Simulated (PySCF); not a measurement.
**One shape, several levels: quartet CH3BBr**

We compute a comparison of 6 runs (U-r2SCAN/aug-cc-pVDZ, UBHLYP/aug-cc-pVDZ, UBLYP/aug-cc-pVDZ, UM06-L/aug-cc-pVDZ, UPBE/aug-cc-pVDZ, USVWN5/aug-cc-pVDZ) of quartet CH3BBr. Input form: a Python script.

The results are computed with PySCF 2.14.0.

2 further runs of the same task are left out: 2 set aside as unsound or not needed.

## 1. The system as given

The species is CH3BBr (6 atoms), meant as a quartet with charge 0. As SMILES of the parent species, `C[B]Br`. The coordinates come from a PBE0-D4/def2-TZVP relaxation. That shape belongs to the parent species and isn't relaxed for this state.

Bond lengths: C1–B2 1.542 Å, B2–Br3 1.890 Å, C1–H4 1.099 Å, C1–H5 1.094 Å, C1–H6 1.092 Å. Angles: C1–B2–Br3 126.3°, B2–C1–H4 106.3°, B2–C1–H5 113.4°, B2–C1–H6 112.9°, H4–C1–H5 107.2°, H4–C1–H6 106.6°, H5–C1–H6 109.9°.

## 2. The energy at U-r2SCAN/aug-cc-pVDZ (run 1)

run.py reads:

```python
from pyscf import gto, dft

mol = gto.M(
    atom='''
C       -0.320400       0.337300      -0.311000
B        0.157600      -1.056200       0.144200
Br       1.616800      -1.419300       1.288500
H       -1.026400       0.687700       0.455600
H        0.485000       1.076000      -0.369800
H       -0.870300       0.310400      -1.253600
''',
    verbose=3,
    basis='aug-cc-pvdz',
    spin=3,
    max_memory=1860,
)

mf = dft.UKS(mol)
mf.xc = 'r2scan'
mf.conv_tol = 1e-10
mf.grids.level = 5
mf.kernel()
if not mf.converged:
    mf = mf.newton().run(mf.mo_coeff, mf.mo_occ)

energy = mf.e_tot
print(f'total energy: {energy:.8f} hartree')
```

The run is started by

```
$ OMP_NUM_THREADS=1 python run.py
```

Output:

```text
WARN: HOMO -0.104261244958079 >= LUMO -0.330070883432688

WARN: HOMO -0.0378725699946805 >= LUMO -0.183030860424961

WARN: HOMO -0.102171300519473 >= LUMO -0.289601746450783

WARN: HOMO -0.105681164732239 >= LUMO -0.300769828428926

WARN: HOMO -0.102828864696063 >= LUMO -0.295104175428118

WARN: HOMO -0.105053657244018 >= LUMO -0.295443289647489

WARN: HOMO -0.104088162591021 >= LUMO -0.294714945693308

WARN: HOMO -0.104228842331687 >= LUMO -0.294621451924015

WARN: HOMO -0.104232205544698 >= LUMO -0.294651994986066

WARN: HOMO -0.104244084380322 >= LUMO -0.294626096740169

WARN: HOMO -0.104240248087238 >= LUMO -0.294621811332073

WARN: HOMO -0.104247611992408 >= LUMO -0.294620906296474

WARN: HOMO -0.104246877250137 >= LUMO -0.294625546318915

WARN: HOMO -0.104248489663063 >= LUMO -0.294623443168719

WARN: HOMO -0.104248106427438 >= LUMO -0.294623783251275

WARN: HOMO -0.104248367975472 >= LUMO -0.294624156521003

WARN: HOMO -0.104248286882032 >= LUMO -0.294623983514016

converged SCF energy = -2638.61123062423  <S^2> = 3.756561  2S+1 = 4.0032792
total energy: -2638.61123062 hartree
```

Wall time 50 s (1 thread of Intel Xeon 6975P-C (Granite Rapids), shared host); peak memory 0.62 GiB.

## 3. The energy at UBHLYP/aug-cc-pVDZ (run 2)

calc.py reads:

```python
from pyscf import gto, dft

mol = gto.Mole()
mol.atom = '''
C       -0.320400       0.337300      -0.311000
B        0.157600      -1.056200       0.144200
Br       1.616800      -1.419300       1.288500
H       -1.026400       0.687700       0.455600
H        0.485000       1.076000      -0.369800
H       -0.870300       0.310400      -1.253600
'''
mol.verbose = 3
mol.max_memory = 1860
mol.spin = 3
mol.charge = 0
mol.basis = 'aug-cc-pvdz'
mol.build()

calc0 = dft.UKS(mol, xc='bhandhlyp')
calc0.conv_tol = 1e-10
calc0.grids.level = 5
calc0.kernel()
if not calc0.converged:
    calc0 = calc0.newton().run(calc0.mo_coeff, calc0.mo_occ)

e_tot = calc0.e_tot
print(f'total energy: {e_tot:.8f} hartree')
```

The run is started by

```
$ OMP_NUM_THREADS=1 python calc.py
```

Output:

```text
WARN: HOMO -0.04888201890593 >= LUMO -0.370368509977423

WARN: HOMO -0.139993999603668 >= LUMO -0.272894372064907

WARN: HOMO -0.165597130138825 >= LUMO -0.248872754803733

WARN: HOMO -0.161209718948731 >= LUMO -0.23328682876567

WARN: HOMO -0.162951323022531 >= LUMO -0.23546535027059

WARN: HOMO -0.162786114467766 >= LUMO -0.234796417612197

WARN: HOMO -0.16200871108292 >= LUMO -0.234614354418129

WARN: HOMO -0.161910066900408 >= LUMO -0.234613911022464

WARN: HOMO -0.161360437733533 >= LUMO -0.234641050925919

WARN: HOMO -0.16138251105445 >= LUMO -0.234844703342877

WARN: HOMO -0.161351881430254 >= LUMO -0.234846053603516

WARN: HOMO -0.161358638770391 >= LUMO -0.234857503700091

WARN: HOMO -0.16135958003885 >= LUMO -0.234852029066426

WARN: HOMO -0.161365976324063 >= LUMO -0.234854956149859

WARN: HOMO -0.161378780722178 >= LUMO -0.234844558168162

WARN: HOMO -0.161412532811901 >= LUMO -0.234804071235778

WARN: HOMO -0.1614121271525 >= LUMO -0.234823397177302

WARN: HOMO -0.161414425808329 >= LUMO -0.234853297311243

WARN: HOMO -0.16141993409326 >= LUMO -0.234849356055558

WARN: HOMO -0.161418898972659 >= LUMO -0.234849208595143

WARN: HOMO -0.161419256320383 >= LUMO -0.23484962048026

WARN: HOMO -0.161419319907557 >= LUMO -0.234849627949647

converged SCF energy = -2638.60511407676  <S^2> = 3.7560899  2S+1 = 4.0030438
total energy: -2638.60511408 hartree
```

It took 33 s on 1 thread of Intel Xeon 6975P-C (Granite Rapids), shared host; peak memory 0.6 GiB.

Runs 3 to 5 aren't shown in full; the table further down has their settings and results.

## 4. The energy at USVWN5/aug-cc-pVDZ (run 6)

mol.xyz reads:

```xyz
6

C     -0.320400     0.337300    -0.311000
B      0.157600    -1.056200     0.144200
Br     1.616800    -1.419300     1.288500
H     -1.026400     0.687700     0.455600
H      0.485000     1.076000    -0.369800
H     -0.870300     0.310400    -1.253600
```

calc.py reads:

```python
from pyscf import gto, dft

mol = gto.Mole()
mol.atom = 'mol.xyz'
mol.verbose = 3
mol.charge = 0
mol.spin = 3
mol.basis = 'aug-cc-pvdz'
mol.max_memory = 1860
mol.build()

mf = dft.UKS(mol, xc='svwn')
mf.grids.level = 5
mf.conv_tol = 1e-10
mf.kernel()
if not mf.converged:
    mf = mf.newton().run(mf.mo_coeff, mf.mo_occ)

e_final = mf.e_tot
print('E(%s) = %.9f' % ('SVWN5', e_final))
```

The run is started by

```
$ OMP_NUM_THREADS=1 python calc.py
```

Output:

```text
WARN: HOMO -0.115099631034934 >= LUMO -0.321433923910074

WARN: HOMO -0.0327774450598906 >= LUMO -0.158482372776346

WARN: HOMO -0.123590217343216 >= LUMO -0.323069843826489

WARN: HOMO -0.0852842763976529 >= LUMO -0.311817008739108

WARN: HOMO -0.0930234481642569 >= LUMO -0.30606096449534

WARN: HOMO -0.0948224909288671 >= LUMO -0.30784341887416

WARN: HOMO -0.0953472666231274 >= LUMO -0.308362759309705

WARN: HOMO -0.0955920180453971 >= LUMO -0.308081632149497

WARN: HOMO -0.0955430658403089 >= LUMO -0.308136702480236

WARN: HOMO -0.0955351245089329 >= LUMO -0.308194423895796

WARN: HOMO -0.0954975715299398 >= LUMO -0.308147056344707

WARN: HOMO -0.0955014795488829 >= LUMO -0.308156937864442

WARN: HOMO -0.0955016843533611 >= LUMO -0.30815800695316

WARN: HOMO -0.0955011336736598 >= LUMO -0.30815730183365

WARN: HOMO -0.0955013829641826 >= LUMO -0.308157459055857

converged SCF energy = -2634.44055056772  <S^2> = 3.7527957  2S+1 = 4.0013976
E(SVWN5) = -2634.440550568
```

It took 14 s on 1 thread of Intel Xeon 6975P-C (Granite Rapids), shared host; peak memory 0.38 GiB.

## 5. The series

| run | level | energy (Eh) | dipole moment (D) | HOMO energy (eV) | ⟨S²⟩ | wall time |
| --- | --- | --- | --- | --- | --- | --- |
| 1 | U-r2SCAN/aug-cc-pVDZ | -2638.611231 | 1.68 | -2.84 | 3.757 | 50 s |
| 2 | UBHLYP/aug-cc-pVDZ | -2638.605114 | 2.56 | -4.39 | 3.756 | 33 s |
| 3 | UBLYP/aug-cc-pVDZ | -2638.647152 | 1.66 | -2.36 | 3.753 | 23 s |
| 4 | UM06-L/aug-cc-pVDZ | -2638.558145 | 1.73 | -2.57 | 3.759 | 50 s |
| 5 | UPBE/aug-cc-pVDZ | -2638.180066 | 1.69 | -2.58 | 3.753 | 23 s |
| 6 | USVWN5/aug-cc-pVDZ | -2634.440551 | 1.71 | -2.60 | 3.753 | 14 s |

## 6. What came out

| quantity | value |
| --- | --- |
| run 6: total energy | -2634.44055 Eh |
| run 6: dipole moment | 1.71 D |
| run 6: HOMO energy (highest over α and β) | -2.60 eV |
| run 6: ⟨S²⟩ | 3.753 |

What this shows: The dipole moment (its size) runs from 1.66 D (UBLYP/aug-cc-pVDZ) to 2.56 D (UBHLYP/aug-cc-pVDZ). Totals of different functionals can't be ranked against each other. All runs together took 3.2 min, the longest 50 s.
